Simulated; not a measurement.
# BClF2: molecular dynamics, part 2 of 2

Aim: follow the molecule's vibrations and see whether its bonds hold. The start is relaxed first. Runs: 100 steps of 1 fs under a Nosé-Hoover thermostat at 1000 K; 100 steps of 1 fs under a Langevin thermostat at 500 K; 100 steps of 1 fs under a Nosé-Hoover thermostat at 200 K. SMILES of the start: FB(F)Cl.

RKS BLYP-D4/cc-pVDZ.

## (9) What the atoms did

One step in 6; energies are changes from step 0:

| time (fs) | T (K) | potential energy change (meV/atom) |
| --- | --- | --- |
| 0.0 | 375 | 0.0 |
| 6.0 | 195 | 30.9 |
| 12.0 | 261 | 12.0 |
| 18.0 | 130 | 34.5 |
| 24.0 | 290 | 29.8 |
| 30.0 | 185 | 40.0 |
| 36.0 | 291 | 25.3 |
| 42.0 | 323 | 27.0 |
| 48.0 | 314 | 15.3 |
| 54.0 | 315 | 21.0 |
| 60.0 | 270 | 29.0 |
| 66.0 | 322 | 31.0 |
| 72.0 | 283 | 19.6 |
| 78.0 | 483 | 19.4 |
| 84.0 | 319 | 30.1 |
| 90.0 | 348 | 31.2 |
| 96.0 | 584 | 13.5 |
| 100.0 | 474 | 17.1 |

time (fs), T (K) and a bar:
```
      0.0        375 ###############
      4.0        212 ####
      9.0        377 ################
     13.0        249 #######
     17.0        154 
     22.0        265 ########
     26.0        218 ####
     30.0        185 ##
     35.0        265 ########
     39.0        304 ##########
     43.0        320 ############
     48.0        314 ###########
     52.0        283 #########
     57.0        356 ##############
     61.0        176 ##
     65.0        194 ###
     70.0        372 ###############
     74.0        459 #####################
     78.0        483 #######################
     83.0        371 ###############
     87.0        328 ############
     91.0        369 ###############
     96.0        584 ##############################
    100.0        474 ######################
```

## (10) Snapshots as a file

Positions (Å) and forces (eV/Å):

```xyz
4
time_fs=12.0 T=261 dE=0.0481
B     0.049   -0.045   -0.005   -0.086    0.414    0.426
F    -0.047   -0.023    1.337    0.642   -0.147   -0.299
Cl    1.569    0.024   -0.928   -0.215   -0.124    0.412
F    -1.110   -0.020   -0.648   -0.342   -0.142   -0.539
4
time_fs=25.0 T=272 dE=0.1293
B     0.102   -0.050    0.033   -0.813    0.367   -1.119
F    -0.071   -0.040    1.345    0.979   -0.100    0.586
Cl    1.606    0.052   -0.946   -0.409   -0.135    0.841
F    -1.062   -0.050   -0.646    0.242   -0.132   -0.307
4
time_fs=38.0 T=280 dE=0.1113
B     0.117   -0.015    0.017    0.132   -0.106    1.357
F    -0.011   -0.036    1.393    0.744    0.082   -1.659
Cl    1.624    0.042   -0.938   -0.140    0.019    0.679
F    -1.008   -0.065   -0.667   -0.737    0.004   -0.379
4
time_fs=50.0 T=262 dE=0.0802
B     0.142   -0.009    0.051   -1.429   -0.121   -2.076
F     0.090    0.010    1.361    0.084    0.022    0.666
Cl    1.620    0.038   -0.912    0.273    0.023    0.278
F    -1.026   -0.075   -0.689    1.072    0.077    1.132
4
time_fs=62.0 T=102 dE=0.1858
B     0.102   -0.040   -0.036    1.806    0.613    3.312
F     0.110    0.048    1.333   -0.161   -0.248   -0.927
Cl    1.599    0.060   -0.860    1.423   -0.059   -0.811
F    -1.000   -0.079   -0.658   -3.067   -0.307   -1.573
4
time_fs=75.0 T=422 dE=0.0886
B     0.090   -0.014    0.030   -1.309    0.074   -1.395
F     0.123    0.109    1.348   -0.483   -0.100    0.257
Cl    1.608    0.048   -0.853    0.207   -0.072   -0.227
F    -1.098   -0.128   -0.689    1.585    0.097    1.365
4
time_fs=88.0 T=364 dE=0.1406
B     0.013    0.015   -0.024    1.521   -0.172    1.452
F     0.109    0.189    1.349   -0.733   -0.135   -1.823
Cl    1.633    0.025   -0.858   -1.086    0.052    0.114
F    -1.134   -0.257   -0.644    0.297    0.254    0.256
4
time_fs=100.0 T=474 dE=0.0684
B     0.062    0.001    0.026    0.332   -0.502   -2.306
F     0.047    0.300    1.277    0.032    0.531    2.198
Cl    1.626    0.009   -0.874   -0.641   -0.040    0.222
F    -1.093   -0.310   -0.581    0.278    0.011   -0.114
```

On run 2: Against a set 500 K the second half averages 389 K with a spread of 133 K. The bonds all hold.

## (11) Run 3

100 steps of 1 fs under a Nosé-Hoover thermostat at 200 K, from the relaxed start.

input.yaml reads:

```yaml
crystal:
  periodic: [false, false, false]
  atoms:
    - { symbol: B, position_ang: [0.026639, 0.0, -0.015373] }
    - { symbol: F, position_ang: [0.017249, 0.0, 1.319334] }
    - { symbol: Cl, position_ang: [1.557752, 0.0, -0.899356] }
    - { symbol: F, position_ang: [-1.13394, 0.0, -0.674605] }
basis:
  gaussian: { orbitals: cc-pVDZ }
hamiltonian:
  xc: blyp
  dispersion: d4
md:
  timestep: 1.0
  n_steps: 100
  ensemble: nvt_nose_hoover
  temperature: 200.0
  initial_velocities: maxwell_boltzmann
  seed: 441327
```

Run with:

```
$ dft run input.yaml --threads 1 --pin off --max-ram 2048MiB --backend cpu --events-out ev --progress --plain --runs-dir out
```

What it wrote (excerpt; [...] marks lines left out):

```text
Warning: RAYON_NUM_THREADS=1 ignored (pool sized by the plan → 1); use --threads N
[...]
Functional definition: BLYP
[...]
690 factors; their error is unknown
[...]
mean field -18636.42468904 eV, -684.8759751000 hartree, gradient 8.4e-6 eV, S^2 0.000000; 0 other end points of the search recorded, 0 dependent functions left out
[...]
reference -18636.42492377 eV, -684.8759837259 hartree; 20, 20 occupied and 40, 40 virtual orbitals, 690 factors
md step     0: t =     0.00 fs  T =   200.0 K  F+E_penalty+E_count = -18636.57307783 eV  E_kin = 0.051704 eV  conserved = -18636.52137383 eV  (25 SCF iters)
[...]
md step    12: t =    12.00 fs  T =   124.5 K  F+E_penalty+E_count = -18636.55340475 eV  E_kin = 0.032186 eV  conserved = -18636.52132801 eV  (25 SCF iters)
[...]
md step    24: t =    24.00 fs  T =    88.7 K  F+E_penalty+E_count = -18636.54384664 eV  E_kin = 0.022937 eV  conserved = -18636.52133216 eV  (25 SCF iters)
[...]
md step    36: t =    36.00 fs  T =   103.2 K  F+E_penalty+E_count = -18636.54684094 eV  E_kin = 0.026688 eV  conserved = -18636.52126940 eV  (25 SCF iters)
[...]
md step    48: t =    48.00 fs  T =   183.8 K  F+E_penalty+E_count = -18636.56593002 eV  E_kin = 0.047528 eV  conserved = -18636.52133071 eV  (25 SCF iters)
md step    49: t =    49.00 fs  T =   184.5 K  F+E_penalty+E_count = -18636.56583175 eV  E_kin = 0.047696 eV  conserved = -18636.52131671 eV  (25 SCF iters)
md step    50: t =    50.00 fs  T =   177.6 K  F+E_penalty+E_count = -18636.56374331 eV  E_kin = 0.045909 eV  conserved = -18636.52126604 eV  (25 SCF iters)
```

## (12) The output, continued: dynamics from the start

Output, continued (excerpt; [...] marks lines left out):

```text
md step    51: t =    51.00 fs  T =   166.0 K  F+E_penalty+E_count = -18636.56044383 eV  E_kin = 0.042920 eV  conserved = -18636.52119468 eV  (25 SCF iters)
[...]
md step    63: t =    63.00 fs  T =    99.5 K  F+E_penalty+E_count = -18636.54045518 eV  E_kin = 0.025728 eV  conserved = -18636.52113801 eV  (24 SCF iters)
[...]
md step    75: t =    75.00 fs  T =    50.5 K  F+E_penalty+E_count = -18636.52599355 eV  E_kin = 0.013047 eV  conserved = -18636.52113253 eV  (25 SCF iters)
[...]
md step    87: t =    87.00 fs  T =   106.2 K  F+E_penalty+E_count = -18636.53804380 eV  E_kin = 0.027455 eV  conserved = -18636.52112949 eV  (25 SCF iters)
[...]
md step    99: t =    99.00 fs  T =   210.3 K  F+E_penalty+E_count = -18636.55946724 eV  E_kin = 0.054368 eV  conserved = -18636.52122498 eV  (24 SCF iters)
[...]
md step   100: t =   100.00 fs  T =   191.7 K  F+E_penalty+E_count = -18636.55394867 eV  E_kin = 0.049571 eV  conserved = -18636.52112651 eV  (24 SCF iters)
Total energy: -18636.55418358 eV, -684.8807339363 hartree
Atom 0 at     0.013546    -0.022601    -0.028753 Å, force     0.901808     0.296456     0.984590 eV/Å
Atom 1 at     0.019074     0.005372     1.322331 Å, force    -0.048293    -0.118709    -0.560325 eV/Å
Atom 2 at     1.559473     0.001765    -0.899239 Å, force    -0.123547    -0.084280     0.010338 eV/Å
Atom 3 at    -1.131527     0.004193    -0.670207 Å, force    -0.729968    -0.093467    -0.434604 eV/Å
Dipole moment:    -0.009372    -0.015474    -0.034518 e Å
```

It took 84 s on 1 thread of Arm Neoverse V2, shared host; peak memory 0.098 GiB.

## (13) What the atoms did

The trajectory, every 4 steps (energies from step 0):

| time (fs) | T (K) | potential energy change (meV/atom) | conserved energy change (meV/atom) |
| --- | --- | --- | --- |
| 0.0 | 200 | 0.0 | 0.00 |
| 4.0 | 138 | 4.1 | 0.06 |
| 8.0 | 100 | 6.5 | 0.07 |
| 12.0 | 125 | 4.9 | 0.01 |
| 16.0 | 63 | 9.0 | 0.06 |
| 20.0 | 39 | 10.5 | 0.07 |
| 24.0 | 89 | 7.3 | 0.01 |
| 28.0 | 55 | 9.6 | 0.06 |
| 32.0 | 56 | 9.6 | 0.06 |
| 36.0 | 103 | 6.6 | 0.03 |
| 40.0 | 98 | 7.1 | 0.06 |
| 44.0 | 121 | 5.7 | 0.06 |
| 48.0 | 184 | 1.8 | 0.01 |
| 52.0 | 154 | 4.0 | 0.06 |
| 56.0 | 155 | 4.1 | 0.05 |
| 60.0 | 161 | 4.0 | 0.02 |
| 64.0 | 78 | 9.6 | 0.07 |
| 68.0 | 66 | 10.5 | 0.07 |
| 72.0 | 99 | 8.4 | 0.01 |
| 76.0 | 32 | 13.0 | 0.08 |
| 80.0 | 54 | 11.6 | 0.07 |
| 84.0 | 130 | 7.0 | 0.01 |
| 88.0 | 95 | 9.6 | 0.08 |
| 92.0 | 124 | 8.0 | 0.08 |
| 96.0 | 222 | 2.1 | 0.01 |
| 100.0 | 192 | 4.8 | 0.06 |

time (fs), T (K) and a bar:
```
      0.0        200 ###########################
      4.0        138 #################
      9.0        107 #############
     13.0        118 ###############
     17.0         44 ####
     22.0         69 #######
     26.0         79 #########
     30.0         43 ###
     35.0         95 ###########
     39.0        102 ############
     43.0        107 #############
     48.0        184 ########################
     52.0        154 ####################
     57.0        164 #####################
     61.0        145 ###################
     65.0         63 ######
     70.0         92 ###########
     74.0         72 ########
     78.0         21 
     83.0        121 ###############
     87.0        106 #############
     91.0        103 ############
     96.0        222 ##############################
    100.0        192 ##########################
```

## (14) Positions and forces

Extended XYZ, with forces in eV/Å:

```xyz
4
time_fs=12.0 T=125 dE=0.0197
B     0.050    0.020    0.000   -0.403   -0.269    0.171
F    -0.007   -0.004    1.337    0.245    0.101   -0.136
Cl    1.544   -0.002   -0.912    0.465    0.072    0.023
F    -1.097   -0.004   -0.677   -0.307    0.096   -0.059
4
time_fs=25.0 T=87 dE=0.0297
B     0.038    0.009    0.016    0.392   -0.118    0.051
F    -0.016   -0.001    1.355    0.213    0.045   -0.317
Cl    1.545   -0.001   -0.923    0.113    0.034    0.366
F    -1.083   -0.002   -0.684   -0.718    0.039   -0.100
4
time_fs=38.0 T=106 dE=0.0258
B     0.045   -0.017    0.014   -0.633    0.240   -0.446
F    -0.007    0.004    1.353    0.177   -0.086   -0.403
Cl    1.553    0.001   -0.919   -0.003   -0.064    0.329
F    -1.112    0.003   -0.689    0.460   -0.091    0.519
4
time_fs=50.0 T=178 dE=0.0093
B     0.015   -0.016   -0.017    0.812    0.203    0.289
F     0.015    0.004    1.320   -0.020   -0.076   -0.067
Cl    1.560    0.001   -0.902   -0.199   -0.059    0.106
F    -1.129    0.003   -0.670   -0.594   -0.068   -0.328
4
time_fs=62.0 T=123 dE=0.0263
B     0.034    0.009   -0.040   -0.955   -0.126   -0.089
F     0.037   -0.001    1.286   -0.052    0.043    0.494
Cl    1.563   -0.001   -0.881    0.309    0.032   -0.458
F    -1.167   -0.003   -0.662    0.698    0.050    0.053
4
time_fs=75.0 T=50 dE=0.0471
B    -0.010    0.021   -0.057    1.141   -0.268    0.759
F     0.054   -0.004    1.282   -0.360    0.102    0.011
Cl    1.573   -0.002   -0.875   -0.366    0.079   -0.302
F    -1.179   -0.005   -0.659   -0.415    0.088   -0.467
4
time_fs=88.0 T=95 dE=0.0384
B     0.021   -0.003   -0.027   -0.845    0.039   -0.780
F     0.046    0.001    1.298   -0.218   -0.013    0.394
Cl    1.572    0.000   -0.884   -0.223   -0.011   -0.172
F    -1.186    0.000   -0.676    1.286   -0.016    0.559
4
time_fs=100.0 T=192 dE=0.0191
B     0.013   -0.023   -0.029    0.902    0.296    0.985
F     0.019    0.005    1.322   -0.048   -0.119   -0.560
Cl    1.560    0.002   -0.899   -0.123   -0.084    0.010
F    -1.131    0.004   -0.670   -0.730   -0.093   -0.435
```

Reading of run 3. Against a set 200 K the second half averages 119 K with a spread of 54 K. The conserved energy strays from its start by at most 0.10 meV/atom, 1.4 % of the mean kinetic energy, so a step of 1 fs is short enough over this time. No bond forms or breaks.

## (15) What came out

The summary covers parts 1 to 2.

```
                                     quantity                                    value
                      relaxation of the start                  4 moves, 0.084 eV lower
                                run 1: length                        100 steps of 1 fs
      run 1: temperature, first and last step                           1000 and 366 K
              run 1: temperature, second half           mean 624 K, from 213 to 1147 K
         run 1: potential energy, second half  +36 meV/atom from this run's first step
run 1: largest change of the conserved energy                            0.24 meV/atom
                run 1: bonds formed or broken                                        0
                                run 2: length                        100 steps of 1 fs
      run 2: temperature, first and last step                            375 and 474 K
              run 2: temperature, second half             mean 389 K, from 83 to 645 K
         run 2: potential energy, second half  +24 meV/atom from this run's first step
                run 2: bonds formed or broken                                        0
                                run 3: length                        100 steps of 1 fs
      run 3: temperature, first and last step                            200 and 192 K
              run 3: temperature, second half             mean 119 K, from 20 to 228 K
         run 3: potential energy, second half   +7 meV/atom from this run's first step
run 3: largest change of the conserved energy                            0.10 meV/atom
                run 3: bonds formed or broken                                        0
```

In words: Mean temperatures of the second halves: 624 K, 389 K, 119 K. No bond formed or broke in any run. A run of 100 fs with 4 atoms shows the motion but fixes no equilibrium value.
